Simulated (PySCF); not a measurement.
# C8H18N3P (+2): NMR shifts at several levels of theory

How much do the NMR shifts of C8H18N3P (+2) (`C[N@+]12CN3CP(C1)C[N@@+](C)(C3)C2`) depend on the level of theory, and what does each level cost?

Programs: PySCF 2.14.0, with density-fitted response routines of our own. Each step states its level of theory. These are calculated values for one molecule in the gas phase, unless marked as measured. Atoms count from 0, in the outputs and in this text.

## (1) Starting geometry

30 atoms, charge 2, multiplicity 1; geometry from: GFN2-xTB.

Bonds of the start (Å): C0–N1 1.48, N1–C2 1.53, C2–N3 1.41, N3–C4 1.45, C4–P5 1.87, P5–C6 1.89, P5–C7 1.89, C7–N8 1.49, N8–C9 1.48, N8–C10 1.53, N8–C11 1.48, C6–N1 1.49, C11–N1 1.48, C10–N3 1.41, C0–H12 1.09, C0–H13 1.09, C0–H14 1.09, C2–H15 1.09, C2–H16 1.09, C4–H17 1.09, C4–H18 1.09, C6–H19 1.09, C6–H20 1.09, C7–H21 1.09, C7–H22 1.09, C9–H23 1.09, C9–H24 1.09, C9–H25 1.09, C10–H26 1.09, C10–H27 1.09 and more.

## (2) Geometry optimisation at PBE0-D3(BJ)/def2-SVP

The job: settings as JSON, then the geometry in Å.

```
{"job": {"xc": "PBE0", "basis": "def2-SVP", "d3": "d3bj", "grid": 1, "kind": "geom"}, "charge": 2, "multiplicity": 1}
C      2.686050    -1.040400     0.445770
N      1.365490    -0.429510     0.182380
C      1.276550     0.013710    -1.277800
N     -0.024640     0.475430    -1.568420
C     -0.357380     1.769040    -0.999500
P     -0.440750     1.693430     0.866870
C      1.183600     0.751170     1.067590
C     -1.496150     0.130970     0.921560
N     -1.050000    -0.988540     0.050750
C     -1.988770    -2.122330     0.191020
C     -1.014130    -0.516440    -1.402620
C      0.311120    -1.439970     0.426560
H      2.761620    -1.361730     1.483940
H      2.854740    -1.900280    -0.201080
H      3.473240    -0.312350     0.256600
H      2.012350     0.803640    -1.442670
H      1.531590    -0.844740    -1.907120
H     -1.311930     2.111750    -1.400500
H      0.390820     2.505830    -1.307710
H      2.000970     1.454480     0.886070
H      1.269770     0.430950     2.110810
H     -1.540430    -0.219440     1.957670
H     -2.515450     0.409200     0.639950
H     -1.695960    -2.953490    -0.449070
H     -2.991170    -1.808470    -0.095670
H     -2.022570    -2.468970     1.223230
H     -2.000250    -0.125040    -1.661330
H     -0.800860    -1.384560    -2.034230
H      0.550620    -2.335680    -0.159230
H      0.316250    -1.709510     1.490480
```

Log:

```text
step   0  E = -819.55786275  max force = 0.018119
step   1  E = -819.56109324  max force = 0.006019
step   2  E = -819.56138050  max force = 0.001234
step   3  E = -819.56140029  max force = 0.000472
step   4  E = -819.56140168  max force = 0.000193
optimisation converged
```

It took 1.7 min on 8 threads of Intel Xeon Platinum 8488C (Sapphire Rapids), shared host.

Along the way:

| step | energy from step 0 (eV) | largest force component (eV/Å) |
| --- | --- | --- |
| 0 | 0.0000 | 0.9317 |
| 1 | -0.0879 | 0.3095 |
| 2 | -0.0957 | 0.0635 |
| 3 | -0.0963 | 0.0243 |
| 4 | -0.0963 | 0.0099 |

Close pairs (by a distance rule), those that changed most:

| bond | before (Å) | after (Å) | change (Å) |
| --- | --- | --- | --- |
| C7–N8 | 1.487 | 1.512 | +0.025 |
| N1–C6 | 1.487 | 1.512 | +0.025 |
| P5–C6 | 1.889 | 1.866 | -0.022 |
| P5–C7 | 1.886 | 1.867 | -0.020 |
| N8–C10 | 1.529 | 1.548 | +0.019 |
| N1–C2 | 1.529 | 1.548 | +0.019 |
| C0–N1 | 1.479 | 1.496 | +0.017 |
| N8–C9 | 1.479 | 1.496 | +0.017 |

The next job starts from the end point, and lists it.

| at the end point | value |
| --- | --- |
| point group (found at 0.08 Å tolerance) | Cs |
| rotational constants (GHz, main isotopes) | 1.067, 0.988, 0.799 |

## (3) Nuclear shieldings: PBE0/pcSseg-1

The job: settings as JSON, then the geometry in Å.

```
{"job": {"kind": "nmr", "xc": "PBE0", "basis": "pcSseg-1", "pop": false}, "charge": 2, "multiplicity": 1}
C      2.699068    -1.051703     0.443757
N      1.365397    -0.426968     0.182724
C      1.271706     0.009623    -1.299400
N     -0.025664     0.479737    -1.583459
C     -0.355146     1.777230    -1.002283
P     -0.434404     1.689720     0.861494
C      1.178846     0.776510     1.078509
C     -1.500868     0.159396     0.936757
N     -1.052465    -0.983230     0.054056
C     -1.997405    -2.134092     0.192494
C     -1.010261    -0.514592    -1.420691
C      0.310480    -1.448203     0.436057
H      2.753271    -1.366224     1.494386
H      2.837552    -1.915661    -0.220172
H      3.476486    -0.303055     0.245172
H      2.036434     0.784152    -1.445917
H      1.527609    -0.877572    -1.898226
H     -1.319207     2.132275    -1.398770
H      0.392416     2.526116    -1.307308
H      2.014835     1.463933     0.878019
H      1.282037     0.437421     2.121436
H     -1.549531    -0.215093     1.971518
H     -2.528312     0.417951     0.638117
H     -1.675318    -2.955098    -0.462208
H     -2.999446    -1.796727    -0.101461
H     -2.015008    -2.465829     1.239067
H     -2.016896    -0.146893    -1.660692
H     -0.793549    -1.410481    -2.022004
H      0.547104    -2.341164    -0.160202
H      0.314580    -1.713329     1.503532
```

Method: GIAO PBE0/pcSseg-1 NMR shielding, non-relativistic, gas phase.

Log:

```text
coarse grid: 24664 points
cycle   1  E = -819.6996625260  dE =  2.468e+00  |g| = 7.316e-01  |ddm| = 4.868e+00
cycle   2  E = -819.5309800359  dE =  1.687e-01  |g| = 1.197e+00  |ddm| = 1.895e+00
cycle   3  E = -819.8232361605  dE = -2.923e-01  |g| = 7.030e-02  |ddm| = 9.868e-01
cycle   4  E = -819.8236914989  dE = -4.553e-04  |g| = 5.138e-02  |ddm| = 1.075e-01
cycle   5  E = -819.8242382768  dE = -5.468e-04  |g| = 1.081e-02  |ddm| = 5.100e-02
cycle   6  E = -819.8242610205  dE = -2.274e-05  |g| = 3.114e-03  |ddm| = 1.226e-02
cycle   7  E = -819.8242631735  dE = -2.153e-06  |g| = 6.923e-04  |ddm| = 3.419e-03
final grid: 231264 points
cycle   8  E = -819.8951890058  dE = -1.174e-04  |g| = 1.242e-02  |ddm| = 6.905e-02
cycle   9  E = -819.8951736592  dE =  1.535e-05  |g| = 1.487e-02  |ddm| = 2.327e-02
cycle  10  E = -819.8952275804  dE = -5.392e-05  |g| = 1.565e-03  |ddm| = 1.372e-02
cycle  11  E = -819.8952280743  dE = -4.939e-07  |g| = 4.560e-04  |ddm| = 1.757e-03
cycle  12  E = -819.8952281158  dE = -4.144e-08  |g| = 9.174e-05  |ddm| = 4.482e-04
cycle  13  E = -819.8952281174  dE = -1.613e-09  |g| = 3.292e-05  |ddm| = 1.236e-04
cycle  14  E = -819.8952281176  dE = -2.449e-10  |g| = 5.539e-06  |ddm| = 3.099e-05
converged SCF energy = -819.8952281176

GIAO shielding tensors (ppm)
atom      isotropic    diamagn.    paramagn.     s11        s22        s33       span
  0 C      130.409     246.630    -116.222     95.756    107.866    187.604     91.847
  1 N      198.566     330.879    -132.313    178.227    194.296    223.175     44.948
  2 C      100.159     251.685    -151.526     79.409     94.227    126.841     47.432
  3 N      199.377     327.291    -127.914    183.381    204.485    210.265     26.884
  4 C      136.052     253.533    -117.481    115.872    129.616    162.669     46.797
  5 P      407.641     964.632    -556.991    389.617    405.979    427.326     37.710
  6 C      124.107     257.691    -133.584     99.312    106.685    166.325     67.013
  7 C      124.110     257.669    -133.559     99.284    106.696    166.350     67.066
  8 N      198.553     330.869    -132.316    178.338    194.173    223.149     44.810
  9 C      130.420     246.648    -116.228     95.750    107.909    187.602     91.852
 10 C      100.139     251.691    -151.552     79.379     94.198    126.841     47.461
 11 C      103.147     253.423    -150.276     87.224     94.210    128.007     40.784
 12 H       28.244      27.695       0.549     24.470     25.125     35.137     10.667
 13 H       28.420      28.013       0.407     23.969     25.458     35.832     11.863
 14 H       27.863      27.464       0.398     23.628     24.929     35.032     11.403
 15 H       26.469      32.075      -5.606     22.598     25.951     30.858      8.261
 16 H       26.842      32.426      -5.584     22.231     26.249     32.046      9.815
 17 H       27.080      29.910      -2.830     23.076     24.559     33.605     10.529
 18 H       27.081      29.911      -2.830     23.078     24.557     33.607     10.529
 19 H       27.106      32.662      -5.555     22.900     26.045     32.374      9.474
 20 H       27.475      32.838      -5.363     22.742     26.324     33.359     10.617
 21 H       27.475      32.832      -5.357     22.747     26.316     33.363     10.616
 22 H       27.103      32.649      -5.546     22.898     26.035     32.376      9.478
 23 H       28.426      28.029       0.396     23.976     25.469     35.831     11.855
 24 H       27.862      27.463       0.399     23.627     24.923     35.035     11.408
 25 H       28.244      27.695       0.549     24.470     25.124     35.139     10.669
 26 H       26.469      32.075      -5.606     22.602     25.949     30.856      8.254
 27 H       26.842      32.431      -5.588     22.228     26.255     32.043      9.814
 28 H       27.579      35.255      -7.676     22.501     29.365     30.871      8.370
 29 H       27.494      34.598      -7.104     22.800     28.474     31.206      8.406
```

Run time: 64 s. Hardware: 8 threads of Intel Xeon Platinum 8488C (Sapphire Rapids), shared host.

Shifts follow as δ = σ(reference) − σ, with reference shieldings (ppm) from runs at the same level and on the same kind of geometry: ¹H TMS 31.27, ¹³C TMS 184.4, ¹⁵N NH3 265.7, ³¹P H3PO4 310.1. The references are single molecules in the gas phase, so shifts against H2O, NH3, PH3, H3PO4 or CFCl3 are not on the usual liquid scales and can be off by tens of ppm. Atoms listed in one row are averaged.

| atoms | environment | σ (ppm) | δ (ppm) |
| --- | --- | --- | --- |
| C2, C10 | sp3 CH2 bonded to 2 N | 100.1 | 84.3 |
| C11 | sp3 CH2 bonded to 2 N | 103.1 | 81.3 |
| C6, C7 | sp3 CH2 bonded to N and P | 124.1 | 60.3 |
| C0, C9 | methyl carbon bonded to N | 130.4 | 54.0 |
| C4 | sp3 CH2 bonded to N and P | 136.1 | 48.4 |
| H15, H26 | hydrogen on an sp3 CH2 bonded to 2 N | 26.47 | 4.80 |
| H16, H27 | hydrogen on an sp3 CH2 bonded to 2 N | 26.84 | 4.42 |
| H17, H18 | hydrogen on an sp3 CH2 bonded to N and P | 27.08 | 4.19 |
| H19, H22 | hydrogen on an sp3 CH2 bonded to N and P | 27.10 | 4.16 |
| H20, H21 | hydrogen on an sp3 CH2 bonded to N and P | 27.48 | 3.79 |
| H29 | hydrogen on an sp3 CH2 bonded to 2 N | 27.49 | 3.77 |
| H28 | hydrogen on an sp3 CH2 bonded to 2 N | 27.58 | 3.69 |
| H12, H13, H14, H23, H24, H25 | hydrogen on a methyl carbon bonded to N | 28.18 | 3.09 |
| N1, N8 | ammonium nitrogen | 198.6 | 67.1 |
| N3 | amine nitrogen | 199.4 | 66.3 |
| P5 | phosphorus bonded to 3 C, in a 6-membered ring | 407.6 | -97.5 |

Ring of atoms N1, C2, N3, C4, P5, C6: NICS(0) -0.1, NICS(1) -0.8, NICS(1)zz -2.2 ppm (means of both faces). The ring holds saturated atoms, so no π current runs round it: these values come from its σ bonds, any local π bonds and neighbouring rings, and say nothing of aromaticity.

The two faces differ (NICS(1)zz -6.8 and 2.4 ppm, in the same order).

Ring of atoms N1, C2, N3, N8, C10, C11: NICS(0) -1.0, NICS(1) -0.8, NICS(1)zz -3.1 ppm (means of both faces). The ring holds saturated atoms, so no π current runs round it: these values come from its σ bonds, any local π bonds and neighbouring rings, and say nothing of aromaticity.

The two faces differ (NICS(1)zz -6.2 and 0.0 ppm, in the same order).

Ring of atoms N1, P5, C6, C7, N8, C11: NICS(0) -1.7, NICS(1) -0.9, NICS(1)zz -4.3 ppm (means of both faces). The ring holds saturated atoms, so no π current runs round it: these values come from its σ bonds, any local π bonds and neighbouring rings, and say nothing of aromaticity.

The two faces differ (NICS(1)zz -9.7 and 1.2 ppm, in the same order).

## (4) Nuclear shieldings: PBE/pcSseg-1

The job, as its differences from that of step 3:

```diff
@@ -1,2 +1,2 @@
-{"job": {"kind": "nmr", "xc": "PBE0", "basis": "pcSseg-1", "pop": false}, "charge": 2, "multiplicity": 1}
+{"job": {"kind": "nmr", "xc": "PBE", "basis": "pcSseg-1", "pop": false}, "charge": 2, "multiplicity": 1}
 C      2.699068    -1.051703     0.443757
```

Level: GIAO PBE/pcSseg-1 NMR shielding, non-relativistic, gas phase.

Log:

```text
coarse grid: 24664 points
cycle   1  E = -819.5843958401  dE =  1.938e+00  |g| = 7.609e-01  |ddm| = 4.939e+00
cycle   2  E = -819.2169075287  dE =  3.675e-01  |g| = 1.564e+00  |ddm| = 2.228e+00
cycle   3  E = -819.7059244686  dE = -4.890e-01  |g| = 1.811e-01  |ddm| = 1.355e+00
cycle   4  E = -819.7114627198  dE = -5.538e-03  |g| = 8.800e-02  |ddm| = 2.241e-01
cycle   5  E = -819.7131825704  dE = -1.720e-03  |g| = 1.898e-02  |ddm| = 1.012e-01
cycle   6  E = -819.7132458557  dE = -6.329e-05  |g| = 8.665e-03  |ddm| = 2.523e-02
cycle   7  E = -819.7132644971  dE = -1.864e-05  |g| = 1.355e-03  |ddm| = 1.042e-02
cycle   8  E = -819.7132648826  dE = -3.856e-07  |g| = 4.650e-04  |ddm| = 1.889e-03
final grid: 231264 points
cycle   9  E = -819.8098072646  dE = -1.435e-04  |g| = 2.084e-02  |ddm| = 9.494e-02
cycle  10  E = -819.8096385908  dE =  1.687e-04  |g| = 3.326e-02  |ddm| = 4.437e-02
cycle  11  E = -819.8099143258  dE = -2.757e-04  |g| = 3.786e-03  |ddm| = 3.159e-02
cycle  12  E = -819.8099174820  dE = -3.156e-06  |g| = 1.073e-03  |ddm| = 4.861e-03
cycle  13  E = -819.8099177157  dE = -2.337e-07  |g| = 2.032e-04  |ddm| = 1.153e-03
cycle  14  E = -819.8099177239  dE = -8.208e-09  |g| = 9.493e-05  |ddm| = 3.312e-04
cycle  15  E = -819.8099177257  dE = -1.868e-09  |g| = 3.237e-05  |ddm| = 1.091e-04
cycle  16  E = -819.8099177260  dE = -2.192e-10  |g| = 8.054e-06  |ddm| = 3.488e-05
converged SCF energy = -819.8099177260

GIAO shielding tensors (ppm)
atom      isotropic    diamagn.    paramagn.     s11        s22        s33       span
  0 C      124.660     247.136    -122.475     88.655    101.461    183.865     95.210
  1 N      188.305     330.124    -141.819    165.745    183.415    215.756     50.011
  2 C       93.552     253.572    -160.020     71.889     87.766    121.002     49.113
  3 N      186.933     327.582    -140.649    172.290    194.126    194.384     22.094
  4 C      129.134     254.805    -125.672    109.035    121.683    156.683     47.647
  5 P      386.476     966.042    -579.565    373.511    383.153    402.765     29.253
  6 C      117.309     258.421    -141.112     91.513    100.096    160.320     68.807
  7 C      117.313     258.399    -141.086     91.482    100.113    160.344     68.862
  8 N      188.290     330.114    -141.824    165.857    183.288    215.725     49.869
  9 C      124.672     247.155    -122.483     88.642    101.508    183.865     95.223
 10 C       93.535     253.581    -160.046     71.861     87.737    121.006     49.145
 11 C       95.989     254.944    -158.955     79.623     86.657    121.686     42.063
 12 H       28.247      27.824       0.423     24.816     25.186     34.739      9.923
 13 H       28.383      28.130       0.253     24.224     25.491     35.434     11.210
 14 H       27.808      27.550       0.258     23.857     24.981     34.587     10.731
 15 H       26.285      32.349      -6.064     22.649     25.971     30.235      7.586
 16 H       26.660      32.640      -5.980     22.211     26.255     31.514      9.303
 17 H       26.946      30.046      -3.100     23.196     24.684     32.957      9.761
 18 H       26.946      30.047      -3.100     23.198     24.682     32.959      9.761
 19 H       26.935      32.791      -5.856     23.010     26.089     31.706      8.697
 20 H       27.321      33.037      -5.716     22.739     26.408     32.814     10.075
 21 H       27.321      33.030      -5.709     22.745     26.400     32.818     10.073
 22 H       26.932      32.778      -5.847     23.008     26.079     31.708      8.700
 23 H       28.389      28.147       0.242     24.232     25.503     35.433     11.201
 24 H       27.807      27.548       0.259     23.855     24.975     34.590     10.735
 25 H       28.247      27.825       0.422     24.816     25.185     34.740      9.924
 26 H       26.284      32.350      -6.066     22.653     25.969     30.232      7.579
 27 H       26.660      32.645      -5.985     22.208     26.261     31.511      9.302
 28 H       27.442      35.477      -8.035     22.631     29.524     30.170      7.539
 29 H       27.365      34.928      -7.563     22.845     28.619     30.631      7.787
```

It took 47 s on 8 threads of Intel Xeon Platinum 8488C (Sapphire Rapids), shared host.

Key values: δ C2 86.5, C11 84.0, C6 62.7, C0 55.4, H15 4.91, H16 4.54 ppm (means over like atoms).

## (5) Nuclear shieldings: wB97X-D/pcSseg-1

The job, as its differences from that of step 4:

```diff
@@ -1,2 +1,2 @@
-{"job": {"kind": "nmr", "xc": "PBE", "basis": "pcSseg-1", "pop": false}, "charge": 2, "multiplicity": 1}
+{"job": {"kind": "nmr", "xc": "wB97X-D", "basis": "pcSseg-1", "pop": false}, "charge": 2, "multiplicity": 1}
 C      2.699068    -1.051703     0.443757
```

With the program's defaults for keys left out, this is: GIAO wB97X-D/pcSseg-1 NMR shielding, non-relativistic, gas phase.

Log:

```text
coarse grid: 24664 points
cycle   1  E = -820.1688147260  dE =  3.107e+00  |g| = 8.160e-01  |ddm| = 4.809e+00
cycle   2  E = -820.1518819576  dE =  1.693e-02  |g| = 9.647e-01  |ddm| = 1.721e+00
cycle   3  E = -820.3420963006  dE = -1.902e-01  |g| = 7.765e-02  |ddm| = 7.182e-01
cycle   4  E = -820.3431638983  dE = -1.068e-03  |g| = 4.755e-02  |ddm| = 1.217e-01
cycle   5  E = -820.3436608966  dE = -4.970e-04  |g| = 8.233e-03  |ddm| = 4.587e-02
cycle   6  E = -820.3436750738  dE = -1.418e-05  |g| = 2.937e-03  |ddm| = 1.132e-02
cycle   7  E = -820.3436772518  dE = -2.178e-06  |g| = 8.864e-04  |ddm| = 4.282e-03
final grid: 231264 points
cycle   8  E = -820.4240760902  dE = -3.493e-04  |g| = 7.348e-03  |ddm| = 6.749e-02
cycle   9  E = -820.4240825556  dE = -6.465e-06  |g| = 6.400e-03  |ddm| = 1.493e-02
cycle  10  E = -820.4240911101  dE = -8.554e-06  |g| = 1.021e-03  |ddm| = 5.878e-03
cycle  11  E = -820.4240913512  dE = -2.411e-07  |g| = 4.850e-04  |ddm| = 1.452e-03
cycle  12  E = -820.4240914047  dE = -5.353e-08  |g| = 9.644e-05  |ddm| = 5.169e-04
cycle  13  E = -820.4240914070  dE = -2.262e-09  |g| = 4.084e-05  |ddm| = 1.414e-04
cycle  14  E = -820.4240914075  dE = -4.707e-10  |g| = 1.196e-05  |ddm| = 7.106e-05
converged SCF energy = -820.4240914075

GIAO shielding tensors (ppm)
atom      isotropic    diamagn.    paramagn.     s11        s22        s33       span
  0 C      130.511     246.547    -116.036     96.297    108.054    187.181     90.884
  1 N      199.995     331.717    -131.721    180.851    196.289    222.846     41.996
  2 C      100.214     251.563    -151.349     79.290     94.546    126.805     47.514
  3 N      203.041     328.467    -125.426    186.461    206.219    216.444     29.983
  4 C      136.670     253.758    -117.088    116.356    130.343    163.313     46.957
  5 P      401.335     964.679    -563.344    378.776    403.202    422.027     43.251
  6 C      124.476     258.157    -133.681     99.804    106.506    167.118     67.313
  7 C      124.476     258.138    -133.662     99.781    106.504    167.144     67.363
  8 N      199.981     331.698    -131.716    180.958    196.179    222.807     41.849
  9 C      130.526     246.565    -116.040     96.302    108.101    187.174     90.872
 10 C      100.196     251.563    -151.367     79.263     94.528    126.797     47.534
 11 C      103.213     253.487    -150.274     87.048     94.524    128.067     41.019
 12 H       28.317      27.850       0.467     24.454     25.215     35.283     10.829
 13 H       28.510      28.177       0.333     24.007     25.577     35.946     11.939
 14 H       27.979      27.607       0.372     23.705     25.038     35.193     11.489
 15 H       26.655      32.284      -5.629     22.688     26.113     31.164      8.476
 16 H       27.003      32.665      -5.662     22.352     26.417     32.239      9.887
 17 H       27.263      30.047      -2.784     23.189     24.701     33.899     10.710
 18 H       27.264      30.049      -2.785     23.192     24.699     33.902     10.710
 19 H       27.318      32.864      -5.546     23.049     26.209     32.696      9.647
 20 H       27.665      33.098      -5.434     22.946     26.471     33.576     10.630
 21 H       27.664      33.092      -5.428     22.952     26.463     33.578     10.625
 22 H       27.315      32.851      -5.536     23.048     26.200     32.698      9.649
 23 H       28.514      28.195       0.320     24.013     25.589     35.942     11.929
 24 H       27.979      27.604       0.374     23.704     25.033     35.199     11.495
 25 H       28.318      27.852       0.466     24.454     25.214     35.285     10.831
 26 H       26.655      32.284      -5.629     22.692     26.111     31.162      8.470
 27 H       27.004      32.667      -5.663     22.350     26.425     32.239      9.889
 28 H       27.707      35.508      -7.801     22.603     29.406     31.112      8.509
 29 H       27.622      34.883      -7.261     22.920     28.531     31.415      8.495
```

It took 82 s on 8 threads of Intel Xeon Platinum 8488C (Sapphire Rapids), shared host.

In short: δ C2 84.3, C11 81.3, C6 60.1, C0 54.0, H15 4.72, H16 4.38 ppm (means over like atoms).

(Part 1 of 2 ends here.)
